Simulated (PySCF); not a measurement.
# C₅H₁₁AsO: a tour of settings

Aim: see how C₅H₁₁AsO (`CO[C@@H]1CC[AsH]C1`) answers to the choice of functional, basis, grid and SCF options.

The runs use PySCF 2.14.0, with density-fitted response routines of our own; the level of theory stands in each step. All values are computed, except where a source is named. Atoms count from 0, in the outputs and in this text.

## 1. The molecule as given

18 atoms, charge 0, multiplicity 1; geometry from: GFN2-xTB.

Bonds of the start (Å): C0–O1 1.40, O1–C2 1.41, C2–C3 1.53, C3–C4 1.52, C4–As5 1.99, As5–C6 1.99, C6–C2 1.53, C0–H7 1.09, C0–H8 1.10, C0–H9 1.10, C2–H10 1.11, C3–H11 1.09, C3–H12 1.09, C4–H13 1.09, C4–H14 1.09, As5–H15 1.51, C6–H16 1.09, C6–H17 1.09.

## 2. Nuclear shieldings: PBE0/pcSseg-1

Job settings and geometry (Å):

```
{"job": {"kind": "nmr", "xc": "PBE0", "basis": "pcSseg-1"}, "charge": 0, "multiplicity": 1}
C      2.584146     0.162486    -0.005164
O      1.511694    -0.691918     0.290393
C      0.277290    -0.325482    -0.294208
C     -0.400413     0.871642     0.384264
C     -1.790812     0.990788    -0.214440
As    -2.529651    -0.853372    -0.240245
C     -0.661492    -1.527416    -0.182016
H      3.477098    -0.315355     0.394685
H      2.698319     0.296500    -1.088599
H      2.467290     1.147870     0.460597
H      0.439514    -0.075185    -1.358480
H     -0.460820     0.663566     1.456003
H      0.177906     1.787765     0.241995
H     -1.727471     1.359692    -1.243053
H     -2.423558     1.681017     0.346652
H     -2.720929    -0.892297     1.259730
H     -0.464332    -2.032995     0.764339
H     -0.462536    -2.240988    -0.984110
```

Method: GIAO PBE0/pcSseg-1 NMR shielding, non-relativistic, gas phase.

Launch:

```
$ OMP_NUM_THREADS=1 python probes_run.py task.json out
```

The driver reads the jobs from task.json and runs them one after another.

Standard output:

```text
coarse grid: 65608 points
cycle   1  E = -2507.2882751701  dE = -6.692e-02  |g| = 8.894e-01  |ddm| = 3.817e+00
cycle   2  E = -2507.2183455594  dE =  6.993e-02  |g| = 9.770e-01  |ddm| = 1.388e+00
cycle   3  E = -2507.3668047525  dE = -1.485e-01  |g| = 1.941e-01  |ddm| = 1.030e+00
cycle   4  E = -2507.3734483201  dE = -6.644e-03  |g| = 4.868e-02  |ddm| = 1.794e-01
cycle   5  E = -2507.3737564824  dE = -3.082e-04  |g| = 1.308e-02  |ddm| = 4.399e-02
cycle   6  E = -2507.3737981991  dE = -4.172e-05  |g| = 3.188e-03  |ddm| = 1.507e-02
cycle   7  E = -2507.3738005244  dE = -2.325e-06  |g| = 8.824e-04  |ddm| = 3.214e-03
final grid: 139416 points
cycle   8  E = -2507.3738136323  dE =  7.850e-09  |g| = 1.057e-03  |ddm| = 2.775e-03
cycle   9  E = -2507.3738134645  dE =  1.678e-07  |g| = 1.368e-03  |ddm| = 2.016e-03
cycle  10  E = -2507.3738138890  dE = -4.245e-07  |g| = 1.117e-04  |ddm| = 1.127e-03
cycle  11  E = -2507.3738138919  dE = -2.923e-09  |g| = 1.761e-05  |ddm| = 1.132e-04
cycle  12  E = -2507.3738138920  dE = -3.956e-11  |g| = 3.328e-06  |ddm| = 1.649e-05
converged SCF energy = -2507.3738138920

GIAO shielding tensors (ppm)
atom      isotropic    diamagn.    paramagn.     s11        s22        s33       span
  0 C      125.917     244.298    -118.382     93.383    101.228    183.139     89.756
  1 O      287.953     396.201    -108.248    250.451    275.879    337.530     87.078
  2 C       95.281     245.505    -150.224     56.198     81.637    148.008     91.811
  3 C      148.771     249.520    -100.749    132.809    152.782    160.723     27.914
  4 C      164.997     248.535     -83.538    144.343    168.551    182.099     37.755
  5 As    1516.274    2873.103   -1356.829   1312.479   1574.649   1661.693    349.214
  6 C      160.592     246.408     -85.816    123.831    166.285    191.661     67.829
  7 H       27.746      28.121      -0.374     23.556     25.015     34.668     11.112
  8 H       28.486      29.313      -0.827     24.720     25.855     34.883     10.163
  9 H       28.165      30.056      -1.891     23.754     26.323     34.419     10.665
 10 H       28.284      32.874      -4.589     25.751     27.992     31.109      5.358
 11 H       30.409      32.351      -1.942     26.648     28.939     35.639      8.991
 12 H       29.113      32.010      -2.896     23.132     28.533     35.675     12.543
 13 H       30.419      30.097       0.323     24.934     28.027     38.297     13.363
 14 H       29.809      29.247       0.562     24.377     26.913     38.138     13.761
 15 H       28.110      29.222      -1.112     22.344     23.323     38.663     16.319
 16 H       29.725      30.334      -0.609     24.381     28.433     36.360     11.979
 17 H       29.677      29.683      -0.006     23.915     28.296     36.820     12.905
```

It took 36 s on 1 thread of Arm Neoverse V2, shared host; peak memory 0.95 GiB.

Shifts follow as δ = σ(reference) − σ, with reference shieldings (ppm) from runs at the same level and on the same kind of geometry: 1H TMS 31.72, 13C TMS 186.9, 17O H2O 336.1, 75As AsH3 1989. The references are single molecules in the gas phase, so shifts against H2O, NH3, PH3, H3PO4 or CFCl3 are not on the usual liquid scales and can be off by tens of ppm. Shifts against hydride references such as AlH4− lie on their own scale. Atoms listed in one row are averaged.

```tsv
atoms	environment	σ (ppm)	δ (ppm)
C2	sp3 CH bonded to O	95.3	91.6
C0	methyl carbon bonded to O	125.9	61.0
C3	sp3 CH2 in a ring	148.8	38.2
C6	sp3 CH2 bonded to As	160.6	26.3
C4	sp3 CH2 bonded to As	165.0	21.9
H15	hydrogen on an arsenic bonded to 2 C, in a 5-membered ring	28.11	3.61
H7, H8, H9	hydrogen on a methyl carbon bonded to O	28.13	3.58
H10	hydrogen on an sp3 CH bonded to O	28.28	3.43
H12	hydrogen on an sp3 CH2 in a ring	29.11	2.60
H17	hydrogen on an sp3 CH2 bonded to As	29.68	2.04
H16	hydrogen on an sp3 CH2 bonded to As	29.72	1.99
H14	hydrogen on an sp3 CH2 bonded to As	29.81	1.91
H11	hydrogen on an sp3 CH2 in a ring	30.41	1.31
H13	hydrogen on an sp3 CH2 bonded to As	30.42	1.30
O1	ether oxygen	288.0	48.1
As5	arsenic bonded to 2 C, H, in a 5-membered ring	1516	472
```

The run also stored atomic charges by several schemes (e):

```tsv
atoms	Mulliken	IAO	Hirshfeld	ESP fit
C0	-0.02	-0.20	-0.04	-0.07
O1	-0.51	-0.39	-0.14	-0.44
C2	0.03	0.10	0.04	0.30
C3	-0.18	-0.28	-0.09	-0.27
C4	-0.36	-0.43	-0.12	-0.04
As5	0.08	0.33	0.16	-0.26
C6	-0.30	-0.45	-0.13	0.12
```

Mayer bond orders: C0–O1 0.94, O1–C2 0.91, C2–C3 1.00, C3–C4 1.01, C4–As5 1.01, As5–C6 1.01, C6–C2 0.98.

Ring of atoms C2, C3, C4, As5, C6: NICS(0) -6.4, NICS(1) -4.4, NICS(1)zz -1.4 ppm (means of both faces). The ring holds saturated atoms, so no π current runs round it: these values come from its σ bonds, any local π bonds and neighbouring rings, and say nothing of aromaticity.

The fields below are evaluated on a grid from the run's orbitals.

Frontier orbitals at PBE0/pcSseg-1, with the share of their density that lies nearest to each atom:

```tsv
orbital	energy (eV)	lies on
HOMO	-6.96	As5 63 %; H15 10 %; C4, C6 about 7 % each
LUMO	0.58	As5 36 %; H15 19 %; H13, H14 about 8 % each
```

ELF in a plane through or near 7 of the atoms.

Ten even steps from '0' (0.00) to '9' (1.00):
```
0000000000000000000000000000
0000000000000000000000000000
0000000000000000000000000000
0000000000000100000000000000
0000000000017850003760000000
0000001661059993029997000000
0000005997049995249997000000
0000005999107832757981000000
0000013998102543765520000000
0001798225323774224431000000
0004999738775551013344210000
0003999537365464443136420000
0000698028871265664246420000
0000000026730489742344310000
0000000002200589731112100000
0000000000000144200000000000
0000000000000000000000000000
0000000000000000000000000000
0000000000000000000000000000
0000000000000000000000000000
```
The map spans 12.1 Å across and 9.7 Å up, centred on the molecule. Atoms in the plane (x, y in Å): C0 (-2.6, 0.1), O1 (-1.5, -0.7), C3 (0.4, 0.9), H7 (-3.4, -0.4), H9 (-2.5, 1.1), H12 (-0.2, 1.8), H14 (2.4, 1.7).

On the surface of density 0.002 e/bohr³ the electrostatic potential runs from -1.38 V near O1 to 0.73 V near H13.

## 3. Ultraviolet spectrum: PBE0/def2-SVPD

Same as in step 2 but for these lines:

```diff
@@ -1,2 +1,2 @@
-{"job": {"kind": "nmr", "xc": "PBE0", "basis": "pcSseg-1"}, "charge": 0, "multiplicity": 1}
+{"job": {"kind": "uv", "xc": "PBE0", "basis": "def2-SVPD", "nstates": 6, "ntriplets": 2}, "charge": 0, "multiplicity": 1}
 C      2.584146     0.162486    -0.005164
```

With the program's defaults for keys left out, this is: TDDFT PBE0/def2-SVPD, vertical, gas phase, core orbitals frozen in the response.

Standard output:

```text
coarse grid: 65608 points
cycle   1  E = -2507.1211738548  dE = -3.345e-02  |g| = 5.787e-01  |ddm| = 6.263e+00
cycle   2  E = -2507.0510347940  dE =  7.014e-02  |g| = 8.296e-01  |ddm| = 1.826e+00
cycle   3  E = -2507.1890817335  dE = -1.380e-01  |g| = 8.695e-02  |ddm| = 1.122e+00
cycle   4  E = -2507.1903403749  dE = -1.259e-03  |g| = 3.459e-02  |ddm| = 1.479e-01
cycle   5  E = -2507.1905947585  dE = -2.544e-04  |g| = 9.635e-03  |ddm| = 6.934e-02
cycle   6  E = -2507.1906193745  dE = -2.462e-05  |g| = 2.699e-03  |ddm| = 2.069e-02
cycle   7  E = -2507.1906211672  dE = -1.793e-06  |g| = 4.521e-04  |ddm| = 4.302e-03
final grid: 139416 points
cycle   8  E = -2507.1906296062  dE = -1.429e-07  |g| = 4.902e-04  |ddm| = 1.395e-02
cycle   9  E = -2507.1906295808  dE =  2.536e-08  |g| = 5.954e-04  |ddm| = 1.834e-03
cycle  10  E = -2507.1906296571  dE = -7.624e-08  |g| = 5.615e-05  |ddm| = 8.779e-04
cycle  11  E = -2507.1906296577  dE = -5.971e-10  |g| = 1.553e-05  |ddm| = 8.743e-05
converged SCF energy = -2507.1906296577

Static polarisability (au): isotropic 93.819, principal 79.400 89.788 112.269

Singlet excitations
state   eV       nm        f      main configurations
  1   6.0695    204.3   0.04917   H->L 0.97
  2   6.3264    196.0   0.06559   H->L+1 0.93
  3   6.7668    183.2   0.00715   H-1->L 0.92
  4   6.8695    180.5   0.00644   H-1->L+1 0.75, H-1->L+2 0.13
  5   6.8843    180.1   0.00909   H->L+2 0.68, H->L+3 0.22
  6   7.0850    175.0   0.16316   H->L+3 0.43, H->L+4 0.32, H->L+2 0.15

Triplet excitations (Tamm-Dancoff, eV): 5.1088 5.3327
```

It took 57 s on 1 thread of Arm Neoverse V2, shared host; peak memory 1.1 GiB.

Frontier orbitals and where they lie:

```tsv
orbital	eV	atoms
HOMO−3	-8.94	O1 17 %, As5 17 %, C4 13 %
HOMO−2	-8.69	As5 22 %, C4 20 %, C6 17 %
HOMO−1	-7.42	O1 55 %, C0 9 %, C2 8 %
HOMO	-6.92	As5 62 %, C6 10 %, C4 9 %
LUMO	0.30	As5 37 %, C4 14 %, H15 12 %
LUMO+1	0.53	As5 37 %, C6 14 %, H15 9 %
LUMO+2	0.86	C0 20 %, H8 10 %, As5 9 %
```

With each of the 6 states as a Gaussian band of 0.4 eV half-width at 1/e, the curve within the window shown has maxima at 198 nm (ε 4,400), 176 nm (ε 7,400) L/(mol cm). Beyond the last state computed it falls off for lack of states. The curve at chosen wavelengths:

```
 nm  ε (L/mol/cm)
168          3920
170          5240
173          6808
175          7305
177          7291
180          6517
182          5762
184          5039
187          4288
189          4072
191          4049
194          4211
196          4331
198          4381
200          4322
203          4010
205          3671
207          3260
210          2580
212          2130
214          1712
217          1174
219           885
221           652
224           395
226           275
```

Leading natural transition orbitals of singlet state 6: the hole lies on As5 62 %; H15 10 %; C4, C6 about 7 % each; the particle on As5 31 %; H15 15 %; H9, H12, H14 about 7 % each.

Leading natural transition orbitals of singlet state 1: the hole lies on As5 61 %; H15 11 %; C6 9 %; the particle on As5 27 %; H15 19 %; H13, H14 about 12 % each.

Further results of this job:

```tsv
property	computed
dipole moment (D)	1.80
polarisability (Å³)	13.90
HOMO–LUMO gap (eV)	7.22
−ε(HOMO) (eV)	6.92
```

[end of part 1 of 3]
